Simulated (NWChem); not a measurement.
# the pair C2H3B···SiHF: a chain of runs

Wanted: a single-point energy (singlet C2H4BFSi, PBE0/cc-pVDZ), then the energy (singlet C2H3B, PBE0/cc-pVDZ), then the energy (singlet SiHF, PBE0/cc-pVDZ), then the energy (singlet C2H3B, PBE0/cc-pVDZ), then the energy (singlet SiHF, PBE0/cc-pVDZ) of C2H4BFSi and its partners. 

The calculation is run with NWChem 7.3.0.

## 1. Starting point

C2H4BFSi: 9 atoms, total charge 0, spin state singlet. The two molecules were placed rigidly side by side, at 0.85 times their contact distance; the pair isn't optimised.

Bond lengths: B1–C2 1.501 Å, C2–C3 1.210 Å, F7–Si8 1.612 Å, B1–H4 1.193 Å, B1–H5 1.193 Å, C3–H6 1.066 Å, Si8–H9 1.541 Å. Angles: B1–C2–C3 180.0°, C2–B1–H4 119.9°, C2–B1–H5 119.9°, C2–C3–H6 180.0°, F7–Si8–H9 96.3°, H4–B1–H5 120.3°.

## 2. The energy at PBE0/cc-pVDZ (run 1)

job.nw

```
start job
memory total 2200 mb

geometry noautosym nocenter noautoz
   B    -0.837430    0.657980   -0.386600
   C     0.271570   -0.213420    0.125600
   C     1.165670   -0.915920    0.538200
   H    -1.763230    0.167380   -0.958000
   H    -0.790330    1.838880   -0.220900
   H     1.953770   -1.534920    0.901700
   F     1.223910    2.187820    0.959920
   Si    1.811670    3.124010   -0.213610
   H     0.884790    2.601170   -1.327530
end

basis spherical bse
   * library cc-pVDZ
end

dft
   xc pbe0
   grid fine
   convergence energy 1e-08
   maxiter 100
   mulliken
   noprint "final vectors analysis"
end

task dft energy
```

Command:

```console
$ nwchem job.nw > job.out
```

The log of the run:

```text
[...]
          Wavefunction type:  closed shell.
          No. of atoms     :     9
          No. of electrons :    44
[...]
          Charge           :     0
          Spin multiplicity:     1
[...]
          AO basis - number of functions:    94
[...]
              XC Information
              --------------
                         PBE0 Method XC Functional
                     Hartree-Fock (Exact) Exchange  0.250
          PerdewBurkeErnzerhof Exchange Functional  0.750
            Perdew 1991 LDA Correlation Functional  1.000 local
           PerdewBurkeErnz. Correlation Functional  1.000 non-local
[...]
 d= 0,ls=0.0,diis     1   -492.2529964364 -6.61D+02  1.24D-02  6.24D-01     4.4
[...]
 d= 0,ls=0.0,diis    10   -492.3366230598 -1.83D-09  5.71D-07  3.12D-09    33.1
         Total DFT energy =     -492.336623059809
      One electron energy =    -1014.210020158485
           Coulomb energy =      400.093004794739
    Exchange-Corr. energy =      -47.320929011660
 Nuclear repulsion energy =      169.101321315597
[...]
      Total Density - Mulliken Population Analysis
     ---------------------------------------------
    Atom       Charge   Shell Charges
 -----------   ------   -------------------------------------------------------
    1 B    5     4.96   2.02  0.62  0.33  1.53  0.40  0.06
    2 C    6     5.85   2.01  0.68  0.53  2.01  0.59  0.03
    3 C    6     6.18   2.01  0.67  0.73  1.99  0.75  0.03
    4 H    1     1.02   0.74  0.27  0.01
    5 H    1     1.03   0.74  0.27  0.02
    6 H    1     0.98   0.73  0.22  0.03
    7 F    9     9.30   2.01  0.89  1.02  3.33  2.05  0.00
    8 Si  14    13.57   2.00  2.02  0.98  0.79  6.01  1.01  0.53  0.22
    9 H    1     1.11   0.72  0.38  0.01
[...]
```

Wall time 34 s (1 thread of Intel Xeon Platinum 8488C (Sapphire Rapids), shared host); peak memory 0.12 GiB.

## 3. C2H3B: the energy at PBE0/cc-pVDZ (run 2)

a.nw

```
start a
memory 2200 mb
geometry noautosym nocenter noautoz
  B     -0.837430     0.657980    -0.386600
  C      0.271570    -0.213420     0.125600
  C      1.165670    -0.915920     0.538200
  H     -1.763230     0.167380    -0.958000
  H     -0.790330     1.838880    -0.220900
  H      1.953770    -1.534920     0.901700
end
basis spherical bse
  * library cc-pVDZ
end
dft
  xc pbe0
  grid fine
  convergence energy 1e-08
  iterations 100
  mulliken
  print low
end
task dft
```

Command:

```console
$ nwchem a.nw > a.out
```

The log of the run:

```text
[...]
 d= 0,ls=0.0,diis     1   -102.6058437108 -1.49D+02  1.04D-02  2.30D-01     1.0
[...]
 d= 0,ls=0.0,diis    10   -102.6395259011 -4.37D-10  2.71D-07  8.58D-11     6.7
         Total DFT energy =     -102.639525901063
      One electron energy =     -228.893284727988
           Coulomb energy =       95.310743185245
    Exchange-Corr. energy =      -15.795110887570
 Nuclear repulsion energy =       46.738126529251
[...]
      Total Density - Mulliken Population Analysis
     ---------------------------------------------
    Atom       Charge   Shell Charges
 -----------   ------   -------------------------------------------------------
    1 B    5     4.95   2.02  0.62  0.34  1.53  0.39  0.06
    2 C    6     5.86   2.01  0.68  0.52  2.01  0.60  0.03
    3 C    6     6.17   2.01  0.67  0.73  1.99  0.75  0.03
    4 H    1     1.02   0.74  0.26  0.01
    5 H    1     1.02   0.74  0.26  0.01
    6 H    1     0.98   0.73  0.21  0.03
[...]
```

Run time: 7.5 s. Hardware: 1 thread of Intel Xeon Platinum 8488C (Sapphire Rapids), shared host; peak memory 0.11 GiB.

## 4. SiHF: the energy at PBE0/cc-pVDZ (run 3)

test.nw

```
start test
memory 2200 mb
charge 0

geometry noautosym nocenter noautoz
  F     1.223910    2.187820    0.959920
  Si    1.811670    3.124010   -0.213610
  H     0.884790    2.601170   -1.327530
end

basis spherical bse
  F library cc-pVDZ
  Si library cc-pVDZ
  H library cc-pVDZ
end

dft
  xc pbe0
  grid fine
  convergence energy 1e-08
  maxiter 100
  mulliken
  print low
end

task dft energy
```

Command:

```console
$ nwchem test.nw > test.out
```

The log of the run:

```text
[...]
 d= 0,ls=0.0,diis     1   -389.6533504129 -4.38D+02  2.48D-02  3.91D-01     1.0
[...]
 d= 0,ls=0.0,diis     8   -389.7015027771 -1.64D-10  1.52D-07  2.23D-11     4.5
         Total DFT energy =     -389.701502777070
      One electron energy =     -636.857407506147
           Coulomb energy =      230.478637649801
    Exchange-Corr. energy =      -31.517310840855
 Nuclear repulsion energy =       48.194577920130
[...]
      Total Density - Mulliken Population Analysis
     ---------------------------------------------
    Atom       Charge   Shell Charges
 -----------   ------   -------------------------------------------------------
    1 F    9     9.31   2.01  0.89  1.02  3.33  2.07  0.00
    2 Si  14    13.57   2.00  2.02  0.97  0.81  6.01  1.02  0.53  0.22
    3 H    1     1.11   0.72  0.38  0.01
[...]
```

It took 5.1 s on 1 thread of Intel Xeon Platinum 8488C (Sapphire Rapids), shared host; peak memory 0.11 GiB.

## 5. C2H3B among ghost functions: the energy at PBE0/cc-pVDZ (with ghost functions) (run 4)

struct.nw

```
start struct
memory stack 880 mb heap 220 mb global 1100 mb
geometry units bohr noautosym nocenter noautoz
  B     -1.58251335     1.24340200    -0.73056812
  C      0.51319292    -0.40330535     0.23734960
  C      2.20279705    -1.73083795     1.01705060
  H     -3.33202179     0.31630236    -1.81035763
  H     -1.49350725     3.47497958    -0.41744050
  H      3.69209021    -2.90057842     1.70396605
  bqF      2.312855     4.134381     1.813986
  bqSi     3.423560     5.903523    -0.403664
  bqH      1.672011     4.915499    -2.508668
end
basis spherical bse
  B library cc-pVDZ
  C library cc-pVDZ
  H library cc-pVDZ
  bqF library F cc-pVDZ
  bqSi library Si cc-pVDZ
  bqH library H cc-pVDZ
end
dft
  xc pbe0
  mult 1
  grid fine
  convergence energy 1e-08
  maxiter 100
  mulliken
  print low
end
task dft energy
```

Command:

```console
$ nwchem struct.nw > struct.out
```

The log of the run:

```text
[...]
 d= 0,ls=0.0,diis     1   -102.6061229837 -1.49D+02  6.35D-03  2.31D-01     3.6
[...]
 d= 0,ls=0.0,diis    10   -102.6398127545 -4.36D-10  1.64D-07  8.70D-11    31.4
         Total DFT energy =     -102.639812754517
      One electron energy =     -228.887223513198
           Coulomb energy =       95.303596973993
    Exchange-Corr. energy =      -15.794309374032
 Nuclear repulsion energy =       46.738123158720
[...]
      Total Density - Mulliken Population Analysis
     ---------------------------------------------
    Atom       Charge   Shell Charges
 -----------   ------   -------------------------------------------------------
    1 B    5     4.96   2.02  0.62  0.34  1.53  0.39  0.06
    2 C    6     5.86   2.01  0.68  0.53  2.01  0.60  0.03
    3 C    6     6.17   2.01  0.67  0.73  1.99  0.74  0.03
    4 H    1     1.01   0.74  0.26  0.01
    5 H    1     1.02   0.74  0.26  0.01
    6 H    1     0.98   0.73  0.21  0.03
    7 X    0    -0.00   0.00  0.00 -0.00 -0.00  0.00 -0.00
    8 X    0     0.01  -0.00 -0.00 -0.00  0.00 -0.00 -0.00  0.00  0.00
    9 X    0     0.00  -0.00  0.00  0.00
[...]
```

Run time: 32 s. Hardware: 1 thread of Intel Xeon Platinum 8488C (Sapphire Rapids), shared host; peak memory 0.12 GiB.

## 6. SiHF among ghost functions: the energy at PBE0/cc-pVDZ (with ghost functions) (run 5)

m1.nw

```
start m1
memory 2200 mb

geometry units angstrom noautosym nocenter noautoz
 F        1.223910       2.187820       0.959920
 Si       1.811670       3.124010      -0.213610
 H        0.884790       2.601170      -1.327530
 bqB     -0.837430     0.657980    -0.386600
 bqC      0.271570    -0.213420     0.125600
 bqC      1.165670    -0.915920     0.538200
 bqH     -1.763230     0.167380    -0.958000
 bqH     -0.790330     1.838880    -0.220900
 bqH      1.953770    -1.534920     0.901700
end

basis spherical bse
 F library cc-pVDZ
 Si library cc-pVDZ
 H library cc-pVDZ
 bqB library B cc-pVDZ
 bqC library C cc-pVDZ
 bqH library H cc-pVDZ
end

dft
 xc pbe0
 grid fine
 convergence energy 1e-08
 iterations 100
 mulliken
 noprint "final vectors analysis"
end

task dft energy
```

Command:

```console
$ nwchem m1.nw > m1.out
```

The log of the run:

```text
[...]
          Wavefunction type:  closed shell.
          No. of atoms     :     9
          No. of electrons :    24
[...]
          Charge           :     0
          Spin multiplicity:     1
[...]
          AO basis - number of functions:    94
[...]
              XC Information
              --------------
                         PBE0 Method XC Functional
                     Hartree-Fock (Exact) Exchange  0.250
          PerdewBurkeErnzerhof Exchange Functional  0.750
            Perdew 1991 LDA Correlation Functional  1.000 local
           PerdewBurkeErnz. Correlation Functional  1.000 non-local
[...]
 d= 0,ls=0.0,diis     1   -389.6566837249 -4.38D+02  9.86D-03  3.86D-01     3.9
[...]
 d= 0,ls=0.0,diis     8   -389.7047027566 -1.68D-10  6.21D-08  2.15D-11    24.6
         Total DFT energy =     -389.704702756600
      One electron energy =     -636.780604176292
           Coulomb energy =      230.390756993296
    Exchange-Corr. energy =      -31.509433493734
 Nuclear repulsion energy =       48.194577920130
[...]
      Total Density - Mulliken Population Analysis
     ---------------------------------------------
    Atom       Charge   Shell Charges
 -----------   ------   -------------------------------------------------------
    1 F    9     9.30   2.01  0.89  1.02  3.33  2.05  0.00
    2 Si  14    13.57   2.00  2.02  0.98  0.79  6.01  1.01  0.54  0.22
    3 H    1     1.10   0.72  0.37  0.01
    4 X    0     0.02  -0.00 -0.00  0.00 -0.00  0.01  0.00
    5 X    0    -0.00  -0.00 -0.00 -0.00 -0.00  0.00  0.00
    6 X    0     0.01  -0.00 -0.00  0.00 -0.00  0.00  0.00
    7 X    0    -0.00   0.00 -0.00 -0.00
    8 X    0     0.00  -0.00  0.00  0.00
    9 X    0     0.00  -0.00  0.00 -0.00
[...]
```

Wall time 25 s (1 thread of Intel Xeon Platinum 8488C (Sapphire Rapids), shared host); peak memory 0.12 GiB.

## 7. Results

```
                                                                                                                 quantity          value
                                                                                        run 1, PBE0/cc-pVDZ: total energy  -492.33662 Eh
                                                                                       run 1, PBE0/cc-pVDZ: dipole moment         1.14 D
                                                                                                      C2H3B: total energy  -102.63953 Eh
                                                                                                       SiHF: total energy  -389.70150 Eh
                                                                                C2H3B among ghost functions: total energy  -102.63981 Eh
                                                                                 SiHF among ghost functions: total energy  -389.70470 Eh
                                                                                SiHF among ghost functions: dipole moment         1.00 D
              interaction energy of the rigid parts C2H3B and SiHF (parts in their own basis; closest atoms 2.15 Å apart)       0.120 eV
interaction energy of the rigid parts C2H3B and SiHF (parts in the whole basis, counterpoise; closest atoms 2.15 Å apart)       0.215 eV
```

The interaction energy of the rigid parts C2H3B and SiHF (parts in their own basis; closest atoms 2.15 Å apart) is 0.12 eV (11.6 kJ/mol): the parts repel at this shape. Without counterpoise this holds the superposition error of the basis. The interaction energy of the rigid parts C2H3B and SiHF (parts in the whole basis, counterpoise; closest atoms 2.15 Å apart) is 0.21 eV (20.7 kJ/mol): the parts repel at this shape. The basis-set superposition error is 9.2 kJ/mol. Mulliken charges (run 1, PBE0/cc-pVDZ) run from -0.30 on F7 to +0.43 on Si8. Mulliken charges (C2H3B) run from -0.17 on C3 to +0.14 on C2; they depend strongly on the basis. Mulliken charges (SiHF) run from -0.31 on F1 to +0.43 on Si2.
